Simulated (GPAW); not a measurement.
# RuF2 (R-3m) in GPAW: single point with PBEsol+U

Aim: the single point of RuF2 with PBEsol+U.

Everything below comes from runs of GPAW 26.7.0. Logs are shortened: lines on timing, memory, paths and dates and some standing lists are left out, and cuts for length are marked. The log counts tension as positive stress, the text compression.

### Step 1. The crystal as given

The structure is trigonal, space group R-3m (No. 166). The conventional cell has a = 2.953 Å, b = 2.953 Å, c = 13.393 Å, α = 90.00°, β = 90.00°, γ = 120.00°. Around Ru (site symmetry -3m) lie 6 F at 2.02 Å. F (site symmetry 3m) has 3 Ru at 2.02 Å as nearest neighbours.

The cell was built by a generator and needn't be a form met in nature.

### Step 2. Single point, PBEsol+U, collinear spin, zero start

run.py

```python
from ase.dft.bandgap import bandgap
from ase.io import read, write
from ase.units import GPa
from gpaw import GPAW, PW, setup_paths

setup_paths.insert(0, '.')

atoms = read('POSCAR')
atoms.set_initial_magnetic_moments([0.0, 0.0, 0.0])

calc = GPAW(mode=PW(800),
            xc='PBEsol',
            kpts={'size': (7, 7, 7), 'gamma': True},
            occupations={'name': 'methfessel-paxton', 'order': 0, 'width': 0.05},
            setups={'Ru': ':d,8.0'},
            spinpol=True,
            nbands=28,
            convergence={'density': 1e-05, 'energy': 1e-05},
            maxiter=150,
            txt='gpaw.txt')
atoms.calc = calc
energy = atoms.get_potential_energy()
forces = atoms.get_forces()
stress = atoms.get_stress()
calc.write('gs.gpw')
write('result.traj', atoms)
print(f'Energy: {energy:.6f} eV')
print('Forces (eV/A):')
print(forces.round(4))
print('Stress (GPa):', (stress / GPa).round(3))
print('Moments:', calc.get_magnetic_moments().round(3))
print('Fermi level:', round(calc.get_fermi_level(), 4), 'eV')
print(f'Gap: {bandgap(calc)[0]:.4f} eV, direct: {bandgap(calc, direct=True)[0]:.4f} eV')
```

POSCAR

```
RuF2
1.0
    1.4766179388      0.8525257645      4.4643721500
   -1.4766179388      0.8525257645      4.4643721500
    0.0000000000     -1.7050515289      4.4643721500
Ru F
1 2
Direct
    0.0000000000      0.0000000000      0.0000000000
    0.2520000000      0.2520000000      0.2520000000
    0.7480000000      0.7480000000      0.7480000000
```

Potentials or basis: PAW data sets generated in the run's folder for this functional, pw.

The run is started by

```sh
gpaw-setup -f PBEsol F Ru
OMP_NUM_THREADS=1 python run.py
```

gpaw.txt:

```text
__  _  _
 | _ |_)|_||  |
 |__||  | ||/\| - 26.7.0

Input parameters:
  mode=PW(ecut=800.0),
  convergence={'density': 1e-05, 'energy': 1e-05},
  kpts=MonkhorstPack(size=(7, 7, 7), gamma=True),
  maxiter=150,
  nbands=28,
  occupations=Occupations(name='methfessel-paxton', order=0, width=0.05),
  setups={'Ru': ':d,8.0'},
  spinpol=True,
  xc=XC(name='PBEsol')

Diagonalizing LCAO Hamiltonian
Converting LCAO to pw mode

       F

       F

       Ru

Atoms  # Å, Bohr magnetons
|   | symbol |         x |        y |         z |    initial magnetic moments |
|---|--------|-----------|----------|-----------|-----------------------------|
| 0 |     Ru |  0.000000 | 0.000000 |  0.000000 | ( 0.0000,  0.0000,  0.0000) |
| 1 |      F | -0.000000 | 0.000000 |  3.375065 | ( 0.0000,  0.0000,  0.0000) |
| 2 |      F |  0.000000 | 0.000000 | 10.018051 | ( 0.0000,  0.0000,  0.0000) |

Unit cell  # Å
| periodic |         x |         y |        z |  lengths |    angles |
|----------|-----------|-----------|----------|----------|-----------|
|      yes |  1.476618 |  0.852526 | 4.464372 | 4.778893 | 35.996439 |
|      yes | -1.476618 |  0.852526 | 4.464372 | 4.778893 | 35.996439 |
|      yes |  0.000000 | -1.705052 | 4.464372 | 4.778893 | 35.996439 |

Number of symmetries: 12
Symmetry operations  # r_c * U_cc + t_c -> r_c
|    | kind |            matrix            |
|----|------|------------------------------|
|  0 |  E   |  1, 0, 0,  0, 1, 0,  0, 0, 1 |
|  1 |  σ   |  1, 0, 0,  0, 0, 1,  0, 1, 0 |
|  2 |  σ   |  0, 1, 0,  1, 0, 0,  0, 0, 1 |
|  3 |  C3  |  0, 1, 0,  0, 0, 1,  1, 0, 0 |
|  4 |  C3  |  0, 0, 1,  1, 0, 0,  0, 1, 0 |
|  5 |  σ   |  0, 0, 1,  0, 1, 0,  1, 0, 0 |
|  6 |  C2  |  0, 0,-1,  0,-1, 0, -1, 0, 0 |
|  7 |  S6  |  0, 0,-1, -1, 0, 0,  0,-1, 0 |
|  8 |  S6  |  0,-1, 0,  0, 0,-1, -1, 0, 0 |
|  9 |  C2  |  0,-1, 0, -1, 0, 0,  0, 0,-1 |
| 10 |  C2  | -1, 0, 0,  0, 0,-1,  0,-1, 0 |
| 11 |  i   | -1, 0, 0,  0,-1, 0,  0, 0,-1 |

BZ-sampling:
  Number of BZ points: 343
  Number of IBZ points: 44

  Monkhorst-Pack size: [7, 7, 7]
  Monkhorst-Pack shift: [0, 0, 0]

K-points  # in reciprocal-cell coordinates
|     |                                coordinates |     weight |
|-----|--------------------------------------------|------------|
|   0 | (  0.00000000,   0.00000000,   0.00000000) | 0.00291545 |
|   1 | (  0.14285714,   0.00000000,  -0.14285714) | 0.01749271 |
|   2 | (  0.14285714,   0.00000000,   0.00000000) | 0.01749271 |
|   3 | (  0.14285714,   0.14285714,  -0.14285714) | 0.01749271 |
|   4 | (  0.14285714,   0.14285714,   0.00000000) | 0.01749271 |
|   5 | (  0.14285714,   0.14285714,   0.14285714) | 0.00583090 |
|   6 | (  0.28571429,  -0.14285714,  -0.14285714) | 0.01749271 |
|   7 | (  0.28571429,   0.00000000,  -0.28571429) | 0.01749271 |
|   8 | (  0.28571429,   0.00000000,  -0.14285714) | 0.03498542 |
|   9 | (  0.28571429,   0.00000000,   0.00000000) | 0.01749271 |
| ... |                                            |            |
|  43 | (  0.42857143,   0.42857143,   0.42857143) | 0.00583090 |

Plane wave coefficients: 1750
Cutoff: 800.0 eV

Spin-components: 2 (collinear spins)
Bands:           28
Projectors:      16
Spin-degeneracy: 1
Datatype:        complex128

Parallelization:
  kpt:    1
  domain: 1
  band:   1

Density:
  Valence electrons: 30.0
  Components: 2
  Grid points: [32 32 32]
  Charge: 0.0  # |e|

Potential:
  Grid points: [32 32 32]

species:
  Ru:
    name:    Ruthenium
    Z:       44.0
    valence: 16
    core:    28
    charge:  0.0  # [|e|]
    Hubbard: {U: 8.0,  # eV
              l: 2,
              scale: True}
    compensation charges:
      type: gauss
      rc: 0.39  # [Å]
      lmax: 2
    cutoffs:
      filter: 2.16  # [Å]
      core: 1.30  # [Å]
    projectors
    | kind |    occ | energy [eV] | rcut [Å] |
    |------|--------|-------------|----------|
    |   4s |  2.000 |     -76.260 |    1.281 |
    |   5s |  1.000 |      -4.265 |    1.281 |
    |   4p |  6.000 |     -46.387 |    1.286 |
    |   5p |  0.000 |      -0.866 |    1.286 |
    |   4d |  7.000 |      -5.218 |    1.254 |
    |    d |        |      21.994 |    1.254 |

    Using partial waves for Ru as LCAO basis

  F:
    name:    Fluorine
    Z:       9.0
    valence: 7
    core:    2
    charge:  0.0  # [|e|]
    compensation charges:
      type: gauss
      rc: 0.20  # [Å]
      lmax: 2
    cutoffs:
      filter: 1.14  # [Å]
      core: 0.74  # [Å]
    projectors
    | kind |    occ | energy [eV] | rcut [Å] |
    |------|--------|-------------|----------|
    |   2s |  2.000 |     -29.719 |    0.635 |
    |   2p |  5.000 |     -11.050 |    0.635 |
    |    s |        |      -2.507 |    0.635 |
    |    p |        |      16.162 |    0.635 |
    |    d |        |       0.000 |    0.635 |

    Using partial waves for F as LCAO basis

Reference energy: -128594.065036  # eV

eigensolver:
  PPCG
  Converge bands: occupied
  niter=2

density mixing:
  MSR1-Mixer
  Pratt-step length: 0.05
  Maximum mixing coefficient: 0.75
  Old densities: 10
  SVD Regularization: 0.005
  Good broyden scale: 1.0
  Trust region scale: 1.0
  Backstep threshold: 4.0
  History deletion threshold: 6.0
  Fourier metric: weight=20.0, sigma=0.015

occupation numbers:
  Methfessel-Paxton:
    width: 0.0500  # eV
    order: 0

poisson solver:
  ecut: 6400.0  # eV

xc functional:
  name: PBEsol with 2 nearest neighbor stencil

convergence criteria:
- Maximum integral of absolute [dens]ity change: 1e-05 electrons / valence electron
- Maximum [total energy] change in last 3 cyles: 1e-05 eV / valence electron
- Maximum integral of absolute [eigenst]ate change: 4e-08 eV^2 / valence electron
maximum number of iterations: 150

SCF iterations
|iter     | |      energy | eigst |  dens |  magmom |
|---------|-|-------------|-------|-------|---------|
|iter:   1| |   -8.709190 | -0.05 |       |  +0.0000|
|iter:   2| |   -9.232144 | -2.50 | -1.32 |  -0.0000|
|iter:   3| |  -14.170688 | -1.31 | -1.36 |  -0.0000|
|iter:   4| |  -15.460007 | -2.11 | -1.74 |  -0.0000|
|iter:   5| |  -15.592478 | -2.71 | -2.16 |  -0.0000|
|iter:   6| |  -15.595375 | -3.94 | -2.74 |  -0.0000|
|iter:   7| |  -15.595523 | -5.04 | -3.26 |  -0.0000|
|iter:   8| |  -15.595580c| -6.18 | -3.77 |  +0.0000|
|iter:   9| |  -15.595612c| -6.56 | -4.11 |  +0.0000|
|iter:  10| |  -15.595626c| -6.34 | -4.23 |  +0.0000|
|iter:  11| |  -15.595626c| -7.83c| -4.69 |  +0.0000|
|iter:  12| |  -15.595626c| -8.34c| -5.49c|  +0.0000|

Converged in 12 steps
Energy contributions relative to reference atoms: (reference = -128594.065036)

Energy contributions:
  Kinetic:          61.818667
  Coulomb:         -52.509010
  Zero:             -1.156890
  External:          0.000000
  Xc:              -23.748393
  Entropy:           0.000000
  Spinorbit:         0.000000
  ----------------------------
  Free energy:     -15.595626
  Extrapolated:    -15.595626

dipole moment: (-0.000000, -0.000000, -45.428098)  # |e|*Ang

Total magnetic moment: (0.000000, 0.000000, 0.000000)

Local magnetic moments
|        x |        y |         z |
|----------|----------|-----------|
| 0.000000 | 0.000000 |  0.000000 |  # Ru   0
| 0.000000 | 0.000000 | -0.000000 |  # F    1
| 0.000000 | 0.000000 | -0.000000 |  # F    2

Fermi level: 7.142
Eigenvalues  # (at kpt = [0.000, 0.000, 0.000])
| band index |      eig [eV] | occ [0-1] |      eig [eV] | occ [0-1] |
|------------|---------------|-----------|---------------|-----------|
|          0 |       -64.382 |     1.000 |       -64.382 |     1.000 |
|        ... |               |           |               |           |
|          7 |        -1.135 |     1.000 |        -1.135 |     1.000 |
|          8 |        -1.134 |     1.000 |        -1.134 |     1.000 |
|          9 |         1.205 |     1.000 |         1.205 |     1.000 |
|         10 |         1.205 |     1.000 |         1.205 |     1.000 |
|         11 |         1.598 |     1.000 |         1.598 |     1.000 |
|         12 |         2.041 |     1.000 |         2.041 |     1.000 |
[... 8 lines left out ...]
|         21 |        25.507 |     0.000 |        25.507 |     0.000 |
|         22 |        25.657 |     0.000 |        25.657 |     0.000 |
|        ... |               |           |               |           |
|         27 |        35.357 |     0.000 |        35.357 |     0.000 |

Gap: 5.887 eV
Transition (v -> c):
  (s=1, k=36, n=14, [0.43, 0.29, 0.29]) -> (s=1, k=0, n=15, [0.00, 0.00, 0.00])
Direct/indirect transitions are different
Direct gap: 5.917 eV
Transition at: (s=1, k=0, n=14, [0.00, 0.00, 0.00])

Forces  # eV/Ang
|       x |        y |        z |
|---------|----------|----------|
| 0.00000 |  0.00000 |  0.00000 |  # Ru   0
| 0.00000 | -0.00000 | -1.64554 |  # F    1
| 0.00000 |  0.00000 |  1.64554 |  # F    2

Stress tensor  # eV/Ang^3
|         x |         y |         z |
|-----------|-----------|-----------|
| -0.223653 |  0.000000 | -0.000000 |
|  0.000000 | -0.223653 |  0.000000 |
| -0.000000 |  0.000000 | -0.110533 |

# Writing to gs.gpw (mode='')
```

stdout:

```text
<dir> UserWarning: The angles between your unit-cell vectors are 36.0, 36.0 and 36.0 degrees.  Results may be wrong!  Please Niggli-reduce your unit-cell so that the angles are closer to 90 degrees:

  from ase.build import niggli_reduce
  niggli_reduce(atoms)

  warnings.warn(
Energy: -15.595626 eV
Forces (eV/A):
[[ 0.      0.      0.    ]
 [ 0.     -0.     -1.6455]
 [ 0.      0.      1.6455]]
Stress (GPa): [-35.833 -35.833 -17.709   0.     -0.      0.   ]
Moments: [ 0. -0. -0.]
Fermi level: 7.1423 eV
Gap: 5.8867 eV, direct: 5.9166 eV
```

It took 2 min on 1 thread of Arm Neoverse V2, shared host; peak memory 0.3 GiB.

Results:

* Free energy: -15.5956 eV
* Pressure: 29.8 GPa
* Largest force: 1.646 eV/Å
* Band gap on the k mesh: 5.89 eV, indirect (least direct gap 5.92 eV)
* Net moment: 0.00 μB per cell

Forces on the atoms (eV/Å):
```
Ru   0.000  0.000  0.000
F    0.000  0.000 -1.646
F    0.000  0.000  1.646
```

Levels at points of the mesh, in eV from the valence-band top:
Spin up:
```csv
k point,band 13,band 14,band 15,band 16,band 17,band 18
"(0.00, 0.00, 0.00)",-1.47,-1.46,-0.03,5.89,8.49,8.49
```
Spin down:
| k point | band 11 | band 12 | band 13 | band 14 | band 15 | band 16 | band 17 | band 18 | band 19 | band 20 |
| --- | --- | --- | --- | --- | --- | --- | --- | --- | --- | --- |
| (0.00, 0.00, 0.00) | -2.30 | -1.91 | -1.47 | -1.46 | -0.03 | 5.89 | 8.49 | 8.49 | 11.39 | 15.79 |

Caveat: the pressure on the cell as given is tens of GPa; an odd mesh through Γ misses points on the zone boundary, where band edges often lie; forces of over 1 eV/Å show positions far from the minimum, so gaps and moduli don't describe the material at rest; the program warned that so skewed a cell can give wrong results.
